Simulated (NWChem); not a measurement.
A series in which one site is exchanged, each optimised at PBE0/def2-SVP with NWChem, gas phase unless a solvent is named. This build's default masses of Se (78.918 u) and Br (79.917 u) are each other's, which moves their modes by up to 0.6 %. For some, no frequency run checked for a minimum. def2 effective core potentials on I; no spin-orbit coupling.

A: C/C=C\I (C3H5I; site = I)
B: C/C=C\Cl (C3H5Cl; site = Cl)
C: C/C=C\F (C3H5F; site = F)
D: C/C=C\Br (C₃H₅Br; site = Br)

Values for A:

* **dipole (D), PBE0/def2-SVP**: 1.62
* **orbital gap (eV), PBE0/def2-SVP**: 6.47
* **vertical ionisation energy, ΔSCF, CAM-B3LYP/def2-SVP (eV)**: 8.96
* **static polarisability, CAM-B3LYP/def2-SVPD (bohr³)**: 73.3
* **lowest singlet excitation, CAM-B3LYP/def2-SVPD, TDA (eV)**: 4.87

Question: How do these values change for the other members?

Answer: 
```tsv
change from A	B	C	D
dipole (D), PBE0/def2-SVP	-0.10	-0.33	0.00
orbital gap (eV), PBE0/def2-SVP	+0.85	+1.41	+0.67
vertical ionisation energy, ΔSCF, CAM-B3LYP/def2-SVP (eV)	+0.42	+0.66	+0.30
static polarisability, CAM-B3LYP/def2-SVPD (bohr³)	-20.6	-33.7	-13.2
lowest singlet excitation, CAM-B3LYP/def2-SVPD, TDA (eV)	+1.85	+1.94	+1.05
```
